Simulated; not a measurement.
# ZrTi2Si2: what a guessed cell relaxes into

Aim: relax a trial structure of ZrTi2Si2 and see where it ends.

Method: DFT PBE, scalar-relativistic, plane waves, PAW.

2 further runs of the same task are left out: 1 that didn't finish, 1 set aside as unsound or not needed.

## (1) The system as given

Symmetry: P6/mmm, No. 191, hexagonal system. Conventional cell: a = 3.741 Å, b = 3.741 Å, c = 6.669 Å, α = 90.00°, β = 90.00°, γ = 120.00°. Zr (site symmetry 6/mmm) has 2 Ti at 1.97 Å as nearest neighbours. Ti (site symmetry 6mm) is surrounded by 1 Zr at 1.97 Å and 6 Si at 2.55 Å. Si (site symmetry -6m2) has 3 Si at 2.16 Å and 6 Ti at 2.55 Å as nearest neighbours.

Coordinates:

```
Zr Ti Si
1.0
     3.74084    0.00000    0.00000
    -1.87042    3.23966    0.00000
     0.00000    0.00000    6.66945
Zr Ti Si
1 2 2
Direct
  0.00000 0.00000 0.50000
  0.00000 0.00000 0.20430
  0.00000 0.00000 0.79570
  0.33333 0.66667 0.00000
  0.66667 0.33333 0.00000
```

A structure generator made this guess: random cell by space group and Wyckoff sites (P6/mmm, No. 191). Its size is a rough estimate.

## (2) Probe: one point on a coarse mesh

File input.yaml:

```yaml
crystal:
  lattice:
    - [3.74083747, 0.0, 0.0]
    - [-1.87041873, 3.23966028, 0.0]
    - [0.0, 0.0, 6.66945369]
  atoms:
    - { symbol: Zr, position: [0.0, 0.0, 0.5] }
    - { symbol: Ti, position: [0.0, 0.0, 0.20429828] }
    - { symbol: Ti, position: [0.0, 0.0, 0.79570172] }
    - { symbol: Si, position: [0.33333333, 0.66666667, 0.0] }
    - { symbol: Si, position: [0.66666667, 0.33333333, 0.0] }
basis:
  ecutwfc: 420
kpoints:
  mp_grid: { grid: [6, 6, 4] }
hamiltonian:
  xc: pbe
scf:
  occupations: { method: gaussian, width: 0.1 }
  lower_state_search: "off"
output:
  forces: true
  stress: true
  eigenvalues: true
```

On the command line:

```
> dft run input.yaml --threads 1 --pin off --max-ram 2560MiB --backend cpu --events-out ev --progress --plain --runs-dir out
```

The log of the run, shortened:

```text
Warning: RAYON_NUM_THREADS=1 ignored (pool sized by the plan → 1); use --threads N
[...]
Pseudopotentials: kind: paw
Pseudopotential: Zr, paw, valence charge 12, recommended cutoff 420 eV (normal), Zr.paw
Pseudopotential: Ti, paw, valence charge 12, recommended cutoff 420 eV (normal), Ti.paw
Pseudopotential: Si, paw, valence charge 4, recommended cutoff 420 eV (normal), Si.paw
Functional definition: PBE
[...]
Crystal: 5 atoms, lattice volume = 80.827 Å³
Basis set: ecut = 420 eV, 1583 PW (Γ), exchange–correlation on 54×54×90 points (8 copies of the dense FFT grid, shifted against one another)
Bands: 27, of which v1, the nominal top of the filled ones, is band 22 counted from 1 (21 counted from 0)
Symmetry: 24 space group operations
Space group: P6/mmm (ITA 191), of the structure as read, at distance tolerance 4.3e-5 Å
k-points: 21 of 144
[...]
SCF iter   1: F=—  HF=-10448.902407 eV  |F-HF|=—  |Δ(HF+E_count)|=         —  Δρ=2.15e-2  dr2=1.48e0  ethr=1.77e-3  ⟨swp⟩=5.7  Hψ=2657  notcnv=0
[...]
SCF iter   8: F=-10448.706607 eV  HF=-10448.706607 eV  |F-HF|=1.57e-8  |Δ(HF+E_count)|=   1.73e-8  Δρ=4.07e-6  dr2=2.37e-8  ethr=2.27e-10  ⟨swp⟩=5.9  Hψ=2230  notcnv=0
[...]
SCF converged after 8 iterations
Free energy (F): -10448.706607 eV
[...]
E sigma→0 (E₀):  -10448.698323 eV
Entropy (-TS):   -0.016568 eV (-3.314 meV/atom)
Fermi energy:    13.406857 eV
[...]
--- Forces (eV/Å), atoms counted from 1 ---
  atom   1  Zr     0.00000000     0.00000000     0.00000000
  atom   2  Ti     0.00000000     0.00000000    -4.43803225
  atom   3  Ti     0.00000000     0.00000000     4.43803225
  atom   4  Si     0.00000000    -0.00000000     0.00000000
  atom   5  Si    -0.00000000     0.00000000     0.00000000
[...]
--- Stress (GPa, compression-positive) ---
       15.248709       0.000000       0.000000
        0.000000      15.248709       0.000000
        0.000000       0.000000      75.349234
  P = ⅓ Tr σ = 35.2822 GPa (352.822 kbar)
--- Band table (eV; the first three rows and the last of 21) ---
  k-point 0: bands = ["-42.9878", "-42.8821", "-35.2064", "-20.6968", "-19.5659", "-19.2347", "-19.2347", "-19.1488", "-19.1488", "-13.0493", "-13.0493", "-12.0698", "0.2016", "7.3605", "9.1807", "9.1807", "9.2117", "11.2797", "11.2797", "11.9901", "11.9901", "12.5201", "13.4023", [...]
[...]
```

Run time: 3.4 s. Hardware: 1 thread of Arm Neoverse V1, shared host; peak memory 0.37 GiB.

The probe gives pressure 35.3 GPa, largest force 4.44 eV/Å, gap on this mesh none (metal). A guess like this is first relaxed loosely on the coarse mesh.

## (3) Coarse relaxation

Changes to input.yaml since step 2:

```diff
@@ -24 +24,6 @@
   eigenvalues: true
+relax:
+  adjacent_minimum: "off"
+  f_tol: 0.04
+  max_steps: 70
+  cell: { stress_tol: 0.4 }
```

On the command line:

```
> dft run input.yaml --threads 1 --pin off --max-ram 2560MiB --backend cpu --events-out ev --progress --plain --runs-dir out
```

The log of the run:

```text
Warning: RAYON_NUM_THREADS=1 ignored (pool sized by the plan → 1); use --threads N
Engine: dft, aarch64-unknown-linux-gnu
Pseudopotentials: kind: paw
Pseudopotential: Zr, paw, valence charge 12, recommended cutoff 420 eV (normal), Zr.paw
Pseudopotential: Ti, paw, valence charge 12, recommended cutoff 420 eV (normal), Ti.paw
Pseudopotential: Si, paw, valence charge 4, recommended cutoff 420 eV (normal), Si.paw
Functional definition: PBE
  parameter kappa = 0.804
  parameter beta = 0.06672455060314922
  exchange = pbe_x(kappa = kappa, mu = beta*pi^2/3)
  correlation = pbe_c(beta = beta)
Crystal: 5 atoms, lattice volume = 80.827 Å³
Basis set: ecut = 420 eV, 1583 PW (Γ), exchange–correlation on 54×54×90 points (8 copies of the dense FFT grid, shifted against one another)
Bands: 27, of which v1, the nominal top of the filled ones, is band 22 counted from 1 (21 counted from 0)
Symmetry: 24 space group operations
Space group: P6/mmm (ITA 191), of the structure as read, at distance tolerance 4.3e-5 Å
k-points: 21 of 144
Non-local potential: Zr, projectors of the file, l = 0: 3, l = 1: 2, l = 2: 2, l = 3: 2
Non-local potential: Ti, projectors of the file, l = 0: 3, l = 1: 2, l = 2: 3, l = 3: 1
Non-local potential: Si, projectors of the file, l = 0: 2, l = 1: 2, l = 2: 2
PAW form: soft (Blöchl's): semilocal exchange-correlation on the pseudo side does not see the compensation charge
PAW one-centre angular grid: Zr, 590 points (default); XC on 64 Gauss nodes
PAW one-centre angular grid: Ti, 590 points (default); XC on 64 Gauss nodes
PAW one-centre angular grid: Si, 110 points (default); XC on 64 Gauss nodes
Initial density: superposition of atomic densities (neutral atoms: chi_scale 0, normalization atom), corrected by the library's trained network
Initial wavefunctions: pseudopotential atomic-orbital guess
Functional: x = pbe(κ = 0.804, μ = 0.2195149727645171), c = pbe(β = 0.06672455060314922)
SCF iter   1: F=—  HF=-10448.902408 eV  |F-HF|=—  |Δ(HF+E_count)|=         —  Δρ=2.15e-2  dr2=1.47e0  ethr=1.77e-3  ⟨swp⟩=5.8  Hψ=2661  notcnv=0
preconditioner: auto → Kerker (q_TF=auto, 2.465 Å⁻¹)  [metal: Δε(μ)=0.028 eV  Ē_g=5.424 eV  σ=0.100 eV  W_gap=0.15  n_scr=22 (ndim 8)  ℏωp=18.5 eV  f_vac=0.000  D(μ)=2.90/eV (n_scr^D=22)]
SCF iter   2: F=—  HF=-10448.764949 eV  |F-HF|=—  |Δ(HF+E_count)|=   1.37e-1  Δρ=1.16e-2  dr2=4.80e-1  ethr=1.77e-3  ⟨swp⟩=1.9  Hψ=804  notcnv=0  defer=3
SCF iter   3: F=—  HF=-10448.706482 eV  |F-HF|=—  |Δ(HF+E_count)|=   5.85e-2  Δρ=1.58e-3  dr2=1.72e-3  ethr=1.09e-3  ⟨swp⟩=2.6  Hψ=811  notcnv=0  defer=6
SCF iter   4: F=—  HF=-10448.706326 eV  |F-HF|=—  |Δ(HF+E_count)|=   1.56e-4  Δρ=4.02e-4  dr2=6.72e-4  ethr=3.90e-6  ⟨swp⟩=2.0  Hψ=1021  notcnv=0  defer=3
SCF iter   5: F=—  HF=-10448.706255 eV  |F-HF|=—  |Δ(HF+E_count)|=   7.07e-5  Δρ=1.08e-4  dr2=2.60e-5  ethr=1.53e-6  ⟨swp⟩=2.0  Hψ=614  notcnv=0  defer=3
SCF iter   6: F=—  HF=-10448.706607 eV  |F-HF|=—  |Δ(HF+E_count)|=   3.51e-4  Δρ=3.84e-5  dr2=1.55e-6  ethr=5.91e-8  ⟨swp⟩=2.4  Hψ=861  notcnv=0  defer=3
SCF iter   7: F=—  HF=-10448.706607 eV  |F-HF|=—  |Δ(HF+E_count)|=   1.84e-7  Δρ=1.21e-5  dr2=1.57e-7  ethr=2.27e-10  ⟨swp⟩=7.5  Hψ=2700  notcnv=0
SCF iter   8: F=-10448.706607 eV  HF=-10448.706607 eV  |F-HF|=1.59e-8  |Δ(HF+E_count)|=   1.59e-8  Δρ=4.07e-6  dr2=2.40e-8  ethr=2.27e-10  ⟨swp⟩=4.2  Hψ=1861  notcnv=0
SCF 1 converged in 8 iterations: F = -10448.706607 eV  dr2 = 2.40e-8
relax step   1: F+E_penalty+E_count = -10448.70660664 eV  Δ(F+E_penalty+E_count) = +0.000e0 eV  max|allowed force component| = 4.438e0 eV/Å  Δτ_max = 0.0000 Å  P = +35.282 GPa  Ω = 80.827 Å³  (8 SCF iters, dr2 threshold 1.00e-7 eV, accepted)
Crystal: 5 atoms, lattice volume = 86.564 Å³
Basis set: ecut = 420 eV, 1691 PW (Γ), exchange–correlation on 54×54×90 points (8 copies of the dense FFT grid, shifted against one another)
Initial density: handed on by an earlier stage of this run
Initial wavefunctions: those handed on with the density
iter 1 solved again at ethr=1.99e-3 eV; its pass at ethr=3.10e-3 eV (dr2=8.77e-1 eV) is discarded
SCF iter   1: F=—  HF=-10450.740555 eV  |F-HF|=—  |Δ(HF+E_count)|=         —  Δρ=2.18e-2  dr2=8.87e-1  ethr=1.99e-3  ⟨swp⟩=1.0  Hψ=3053  notcnv=0
preconditioner: auto → Kerker (q_TF=auto, 2.437 Å⁻¹)  [metal: Δε(μ)=0.007 eV  Ē_g=5.099 eV  σ=0.100 eV  W_gap=0.04  n_scr=22 (ndim 8)  ℏωp=17.8 eV  f_vac=0.000  D(μ)=4.17/eV (n_scr^D=36)]
SCF iter   2: F=—  HF=-10450.611717 eV  |F-HF|=—  |Δ(HF+E_count)|=   1.29e-1  Δρ=8.54e-3  dr2=1.43e-1  ethr=1.99e-3  ⟨swp⟩=2.0  Hψ=663  notcnv=0
SCF iter   3: F=—  HF=-10450.590741 eV  |F-HF|=—  |Δ(HF+E_count)|=   2.10e-2  Δρ=3.43e-3  dr2=8.10e-3  ethr=3.24e-4  ⟨swp⟩=2.0  Hψ=749  notcnv=0
SCF iter   4: F=—  HF=-10450.589894 eV  |F-HF|=—  |Δ(HF+E_count)|=   8.47e-4  Δρ=1.19e-3  dr2=1.72e-3  ethr=1.84e-5  ⟨swp⟩=1.7  Hψ=683  notcnv=0
SCF iter   5: F=—  HF=-10450.589661 eV  |F-HF|=—  |Δ(HF+E_count)|=   2.33e-4  Δρ=2.84e-4  dr2=1.51e-4  ethr=3.92e-6  ⟨swp⟩=2.1  Hψ=710  notcnv=0
SCF iter   6: F=—  HF=-10450.589782 eV  |F-HF|=—  |Δ(HF+E_count)|=   1.21e-4  Δρ=6.27e-5  dr2=8.75e-6  ethr=3.44e-7  ⟨swp⟩=2.1  Hψ=704  notcnv=0
SCF iter   7: F=-10450.589782 eV  HF=-10450.589782 eV  |F-HF|=1.74e-7  |Δ(HF+E_count)|=   3.52e-7  Δρ=1.77e-5  dr2=2.76e-7  ethr=1.14e-9  ⟨swp⟩=5.3  Hψ=2940  notcnv=0
SCF 2 converged in 7 iterations: F = -10450.589782 eV  dr2 = 2.76e-7
relax step   2: F+E_penalty+E_count = -10450.58978189 eV  Δ(F+E_penalty+E_count) = -1.883e0 eV  max|allowed force component| = 1.365e0 eV/Å  Δτ_max = 0.0559 Å  P = +21.500 GPa  Ω = 86.564 Å³  energy of the carried Pulay correction = -1.819e-3 eV  (7 SCF iters, dr2 threshold 5.00e-7 eV, accepted)
Crystal: 5 atoms, lattice volume = 91.783 Å³
Basis set: ecut = 420 eV, 1813 PW (Γ), exchange–correlation on 54×54×90 points (8 copies of the dense FFT grid, shifted against one another)
iter 1 solved again at ethr=6.30e-4 eV; its pass at ethr=3.10e-3 eV (dr2=2.77e-1 eV) is discarded
SCF iter   1: F=—  HF=-10451.675379 eV  |F-HF|=—  |Δ(HF+E_count)|=         —  Δρ=1.10e-2  dr2=2.80e-1  ethr=6.30e-4  ⟨swp⟩=1.0  Hψ=3051  notcnv=0
preconditioner: auto → Kerker (q_TF=auto, 2.414 Å⁻¹)  [metal: Δε(μ)=0.023 eV  Ē_g=4.860 eV  σ=0.100 eV  W_gap=0.13  n_scr=22 (ndim 8)  ℏωp=17.3 eV  f_vac=0.000  D(μ)=3.67/eV (n_scr^D=36)]
SCF iter   2: F=—  HF=-10451.644757 eV  |F-HF|=—  |Δ(HF+E_count)|=   3.06e-2  Δρ=4.26e-3  dr2=4.18e-2  ethr=6.30e-4  ⟨swp⟩=2.1  Hψ=735  notcnv=0
SCF iter   3: F=—  HF=-10451.637590 eV  |F-HF|=—  |Δ(HF+E_count)|=   7.17e-3  Δρ=1.77e-3  dr2=8.07e-3  ethr=9.51e-5  ⟨swp⟩=1.5  Hψ=580  notcnv=0
SCF iter   4: F=—  HF=-10451.636016 eV  |F-HF|=—  |Δ(HF+E_count)|=   1.57e-3  Δρ=5.32e-4  dr2=4.05e-4  ethr=1.83e-5  ⟨swp⟩=2.0  Hψ=677  notcnv=0
SCF iter   5: F=—  HF=-10451.636069 eV  |F-HF|=—  |Δ(HF+E_count)|=   5.29e-5  Δρ=1.15e-4  dr2=2.04e-5  ethr=9.20e-7  ⟨swp⟩=2.0  Hψ=742  notcnv=0
SCF iter   6: F=—  HF=-10451.636069 eV  |F-HF|=—  |Δ(HF+E_count)|=   4.90e-7  Δρ=3.46e-5  dr2=1.10e-6  ethr=4.63e-8  ⟨swp⟩=2.3  Hψ=722  notcnv=0
SCF iter   7: F=-10451.636069 eV  HF=-10451.636069 eV  |F-HF|=9.46e-8  |Δ(HF+E_count)|=   5.22e-8  Δρ=8.36e-6  dr2=1.25e-7  ethr=1.14e-9  ⟨swp⟩=6.5  Hψ=2679  notcnv=0
SCF 3 converged in 7 iterations: F = -10451.636069 eV  dr2 = 1.25e-7
relax step   3: F+E_penalty+E_count = -10451.63606895 eV  Δ(F+E_penalty+E_count) = -1.046e0 eV  max|allowed force component| = 7.658e-1 eV/Å  Δτ_max = 0.0066 Å  P = +12.620 GPa  Ω = 91.783 Å³  energy of the carried Pulay correction = -3.370e-3 eV  (7 SCF iters, dr2 threshold 5.00e-7 eV, accepted)
[... from here on, the SCF cycles and remarks between the steps are left out ...]
relax step   4: F+E_penalty+E_count = -10452.25080329 eV  Δ(F+E_penalty+E_count) = -6.147e-1 eV  max|allowed force component| = 3.558e-1 eV/Å  Δτ_max = 0.0080 Å  P = +5.885 GPa  Ω = 96.261 Å³  energy of the carried Pulay correction = -4.628e-3 eV  (7 SCF iters, dr2 threshold 5.00e-7 eV, accepted)
relax step   5: F+E_penalty+E_count = -10452.54909868 eV  Δ(F+E_penalty+E_count) = -2.983e-1 eV  max|allowed force component| = 3.683e-1 eV/Å  Δτ_max = 0.0008 Å  P = +1.509 GPa  Ω = 99.576 Å³  energy of the carried Pulay correction = -5.520e-3 eV  (6 SCF iters, dr2 threshold 5.00e-7 eV, accepted)
relax step   6: F+E_penalty+E_count = -10452.63339260 eV  Δ(F+E_penalty+E_count) = -8.429e-2 eV  max|allowed force component| = 3.688e-1 eV/Å  Δτ_max = 0.0100 Å  P = -0.414 GPa  Ω = 101.185 Å³  energy of the carried Pulay correction = -5.941e-3 eV  (6 SCF iters, dr2 threshold 5.00e-7 eV, accepted)
relax step   7: F+E_penalty+E_count = -10452.64974918 eV  Δ(F+E_penalty+E_count) = -1.636e-2 eV  max|allowed force component| = 2.333e-1 eV/Å  Δτ_max = 0.0516 Å  P = +0.807 GPa  Ω = 100.757 Å³  energy of the carried Pulay correction = -5.830e-3 eV  (7 SCF iters, dr2 threshold 5.00e-7 eV, accepted)
relax step   8: F+E_penalty+E_count = -10452.65698152 eV  Δ(F+E_penalty+E_count) = -7.232e-3 eV  max|allowed force component| = 3.789e-2 eV/Å  Δτ_max = 0.0190 Å  P = +0.026 GPa  Ω = 101.156 Å³  energy of the carried Pulay correction = -5.933e-3 eV  (6 SCF iters, dr2 threshold 5.00e-7 eV, accepted)
relax step   9: F+E_penalty+E_count = -10452.77120557 eV  Δ(F+E_penalty+E_count) = -1.142e-1 eV  max|allowed force component| = 6.270e-2 eV/Å  Δτ_max = 0.0000 Å  P = +1.494 GPa  Ω = 101.156 Å³  stress off target by 3.70e0 GPa  SCF on the basis re-selected at this cell (its energy is not comparable with the rows above)  (7 SCF iters)
relax step  10: F+E_penalty+E_count = -10452.79840656 eV  Δ(F+E_penalty+E_count) = -2.720e-2 eV  max|allowed force component| = 5.404e-2 eV/Å  Δτ_max = 0.0224 Å  P = -0.634 GPa  Ω = 104.062 Å³  energy of the carried Pulay correction = -4.518e-4 eV  (6 SCF iters, dr2 threshold 5.00e-7 eV, accepted)
relax step  11: F+E_penalty+E_count = -10452.80416770 eV  Δ(F+E_penalty+E_count) = -5.761e-3 eV  max|allowed force component| = 1.639e-2 eV/Å  Δτ_max = 0.0047 Å  P = -0.090 GPa  Ω = 103.421 Å³  energy of the carried Pulay correction = -3.370e-4 eV  (6 SCF iters, dr2 threshold 5.00e-7 eV, accepted)
iter 1 solved again at ethr=5.52e-7 eV; its pass at ethr=3.10e-3 eV (dr2=2.43e-4 eV) is discarded
SCF iter   1: F=—  HF=-10452.804465 eV  |F-HF|=—  |Δ(HF+E_count)|=         —  Δρ=1.24e-4  dr2=4.33e-7  ethr=5.52e-7  ⟨swp⟩=3.1  Hψ=4027  notcnv=0
eigensolver tolerance schedule: the retry pair's looser diagonalisation over-reported the residual by 560.57 of it (diagonalisation noise at 0.11 of the residual, at the tolerance the schedule requests for it); recorded, not acted on — ethr = c·dr2/N_el stays at c = 1.0e-1
preconditioner: auto → Kerker (q_TF=auto, 2.366 Å⁻¹)  [metal: Δε(μ)=0.037 eV  Ē_g=4.522 eV  σ=0.100 eV  W_gap=0.20  n_scr=24 (ndim 8)  ℏωp=16.3 eV  f_vac=0.000  D(μ)=4.26/eV (n_scr^D=36)]
SCF iter   2: F=—  HF=-10452.804500 eV  |F-HF|=—  |Δ(HF+E_count)|=   3.50e-5  Δρ=6.30e-5  dr2=1.27e-7  ethr=9.84e-10  ⟨swp⟩=2.4  Hψ=1039  notcnv=0
SCF iter   3: F=—  HF=-10452.804519 eV  |F-HF|=—  |Δ(HF+E_count)|=   1.86e-5  Δρ=2.78e-6  dr2=9.54e-9  ethr=2.88e-10  ⟨swp⟩=2.2  Hψ=786  notcnv=0
iter 4 did not close the SCF: its close was put off for the readings that it lacked (scf_convergence_deferred on its scf_iter line)
SCF iter   4: F=-10452.804519 eV  HF=-10452.804519 eV  |F-HF|=1.62e-9  |Δ(HF+E_count)|=   2.33e-8  Δρ=8.15e-7  dr2=2.49e-9  ethr=2.17e-11  ⟨swp⟩=1.1  Hψ=569  notcnv=0
iter 5 did not close the SCF: its close was put off for the readings that it lacked (scf_convergence_deferred on its scf_iter line)
SCF iter   5: F=-10452.804519 eV  HF=-10452.804519 eV  |F-HF|=5.64e-11  |Δ(HF+E_count)|=  8.91e-11  Δρ=2.08e-7  dr2=1.03e-10  ethr=5.66e-12  ⟨swp⟩=2.0  Hψ=710  notcnv=0
SCF iter   6: F=-10452.804519 eV  HF=-10452.804519 eV  |F-HF|=9.09e-12  |Δ(HF+E_count)|=    0.00e0  Δρ=8.71e-8  dr2=1.14e-11  ethr=1.00e-12  ⟨swp⟩=2.2  Hψ=1582  notcnv=0
SCF 12 converged in 6 iterations: F = -10452.804519 eV  dr2 = 1.14e-11
relax step  12: F+E_penalty+E_count = -10452.80451892 eV  Δ(F+E_penalty+E_count) = -3.512e-4 eV  max|allowed force component| = 1.654e-2 eV/Å  Δτ_max = 0.0000 Å  P = -0.093 GPa  Ω = 103.421 Å³  stress off target by 1.64e-1 GPa  SCF on the basis re-selected at this cell (its energy is not comparable with the rows above)  (6 SCF iters)
basis re-selected at this cell: Δ(F+E_penalty+E_count) = -3.512e-4 eV, ΔP = -0.002 GPa vs the last step (what re-selecting the basis moved, of the pressure what is left beyond the Pulay correction that the steps carried, after the strain that the cell walked since its last selection, with what the two solves' SCF thresholds leave and, on support functions, any second-order correction that the steps lacked; it is no measure of the basis error at this ecutwfc). This SCF's stress stands 1.64e-1 GPa from its target on what of the cell is left free (relax.cell.stress_tol is 4.00e-1 GPa) and its largest allowed force component is 1.65e-2 eV/Å (relax.f_tol is 4.00e-2 eV/Å): within both
SCF converged after 6 iterations
Free energy (F): -10452.804519 eV
Harris-Foulkes:  -10452.804519 eV  (|F-HF|=9.09e-12)
Internal energy: -10452.783243 eV  (E = F + TS)
E sigma→0 (E₀):  -10452.793881 eV
Entropy (-TS):   -0.021276 eV (-4.255 meV/atom)
Fermi energy:    10.011697 eV
--- Per-component energies (eV) ---
  E_band       = -520.637004
  E_kinetic    = 963.044825
  E_local      = -3174.638680  (includes V_loc(G=0)·N_el)
  E_nonlocal   = 153.610638
  E_hartree    = 1248.064936
  E_xc         = -467.402497
  E_vxc        = -528.892751  (∫ρ·V_xc dr)
  E_paw        = -6077.022362  (= ΣΔE_a)
  E_vpaw       = -429.891346  (= ΣTr[D̂ρ^β])
  E_aug_tail   = 0.000296  (compensation charges beyond the density's cutoff)
  E_ewald      = -3098.440400
  E_smearing   = -0.021276  (= −TS)
  E_closure    = 0.000000  (closes the sum)
  Σ components = -10452.804519   (vs F -10452.804519, Δ=0.00e0)
--- Forces (eV/Å), atoms counted from 1 ---
  atom   1  Zr     0.00000000     0.00000000     0.00000000
  atom   2  Ti     0.00000000     0.00000000     0.01654336
  atom   3  Ti    -0.00000000     0.00000000    -0.01654336
  atom   4  Si    -0.00000000    -0.00000000    -0.00000000
  atom   5  Si     0.00000000     0.00000000     0.00000000
  max |Σ_I F_I| component: 3.70e-17 eV/Å
--- Stress (GPa, compression-positive) ---
       -0.164238       0.000000      -0.000000
        0.000000      -0.164238      -0.000000
       -0.000000       0.000000       0.050608
  P = ⅓ Tr σ = -0.0926 GPa (-0.926 kbar)
--- Band table (eV; the first three rows and the last of 21) ---
  k-point 0: bands = ["-46.9875", "-46.9784", "-39.1350", "-23.3035", "-23.3035", "-23.2915", "-23.2915", "-23.2651", "-23.1820", "-17.1125", "-17.1125", "-17.0333", "-3.1050", "4.1173", "6.4190", "6.4190", "6.4706", "8.4355", "8.4355", "8.5669", "9.6081", "10.0135", "10.0135", "10.5682", "10.5682", "10.5746", "11.0713"]
  k-point 1: bands = ["-46.9874", "-46.9785", "-39.1350", "-23.3034", "-23.3034", "-23.2916", "-23.2916", "-23.2770", "-23.1697", "-17.1125", "-17.1125", "-17.0340", "-3.1024", "4.0506", "6.4199", "6.4199", "6.7385", "8.4018", "8.4018", "8.5074", "9.3373", "9.9764", "9.9764", "10.3700", "10.7947", "10.7947", "11.1576"]
  k-point 2: bands = ["-46.9873", "-46.9786", "-39.1350", "-23.3033", "-23.3033", "-23.2917", "-23.2917", "-23.2866", "-23.1597", "-17.1125", "-17.1125", "-17.0347", "-3.0999", "3.9901", "6.4207", "6.4207", "7.1067", "8.2135", "8.3704", "8.3704", "9.3213", "9.9428", "9.9428", "10.0763", "11.1643", "11.1643", "11.2476"]
  k-point 20: bands = ["-46.9836", "-46.9751", "-39.1218", "-23.3364", "-23.3364", "-23.3217", "-23.3217", "-23.2744", "-23.1538", "-17.2153", "-17.2153", "-17.0130", "0.2476", "0.2476", "3.2113", "7.1794", "7.1794", "8.8182", "8.8182", "9.3348", "9.5945", "9.5945", "10.4404", "10.8955", "10.8955", "11.3383", "11.3383"]
--- Relaxed structure (10 steps of the walk, 10 accepted, 2 SCFs on fresh bases) ---
  F+E_penalty+E_count = -10452.80451892 eV   max|allowed force component| = 1.654e-2 eV/Å   (the final SCF, on the basis selected at the relaxed cell)
  cell:  # Å, volume = 103.4212 Å³
    - [3.742291981187779, -2.887873936292342e-9, 0.0]
    - [-1.8711459880929173, 3.24091992553135, 0.0]
    - [0.0, 0.0, 8.52714413714155]
  atoms:
    - { symbol: Zr, position: [-8.115859466694706e-35, -3.467830142597597e-36, 0.5000000000000001] }
    - { symbol: Ti, position: [1.3385886893321888e-34, -9.908084722314462e-37, 0.18457778695714755] }
    - { symbol: Ti, position: [-2.030739077041216e-34, 6.09347281968235e-35, 0.8154222130428526] }
    - { symbol: Si, position: [0.3333333333333333, 0.6666666666666666, 5.2019957154146076e-20] }
    - { symbol: Si, position: [0.6666666666666667, 0.33333333333333337, 5.2019957154146076e-20] }
```

It took 47 s on 1 thread of Arm Neoverse V1, shared host; peak memory 0.4 GiB.

Step by step:

| step | energy from step 1 (eV/cell) | largest force component (eV/Å) | pressure (GPa) | volume (Å³) |
| --- | --- | --- | --- | --- |
| 1 | 0.0000 | 4.4380 | 35.28 | 80.83 |
| 2 | -1.8832 | 1.3649 | 21.50 | 86.56 |
| 3 | -2.9295 | 0.7658 | 12.62 | 91.78 |
| 4 | -3.5442 | 0.3558 | 5.88 | 96.26 |
| 5 | -3.8425 | 0.3683 | 1.51 | 99.58 |
| 6 | -3.9268 | 0.3688 | -0.41 | 101.19 |
| 7 | -3.9431 | 0.2333 | 0.81 | 100.76 |
| 8 | -3.9504 | 0.0379 | 0.03 | 101.16 |
| 9 | -4.0646 | 0.0627 | 1.49 | 101.16 |
| 10 | -4.0918 | 0.0540 | -0.63 | 104.06 |
| 11 | -4.0976 | 0.0164 | -0.09 | 103.42 |
| 12 | -4.0979 | 0.0165 | -0.09 | 103.42 |

Step 1 is the start. Steps 9, 12 each repeat the geometry before them on a plane-wave basis chosen anew, so the energy can jump there without any move.

|  | before | after | change |
| --- | --- | --- | --- |
| a (Å) | 3.741 | 3.742 | 0.0 % |
| b (Å) | 3.741 | 3.742 | 0.0 % |
| c (Å) | 6.669 | 8.527 | +27.9 % |
| volume (Å³/atom) | 16.17 | 20.68 | +28.0 % |
| shortest distance (Å) | 1.972 | 2.161 | +9.6 % |
| space group (0.01 Å) | P6/mmm | P6/mmm | same |

The run keeps the 24 symmetry operations of the start, so it could not have lowered the symmetry.

(Part 1 of 2 ends here.)
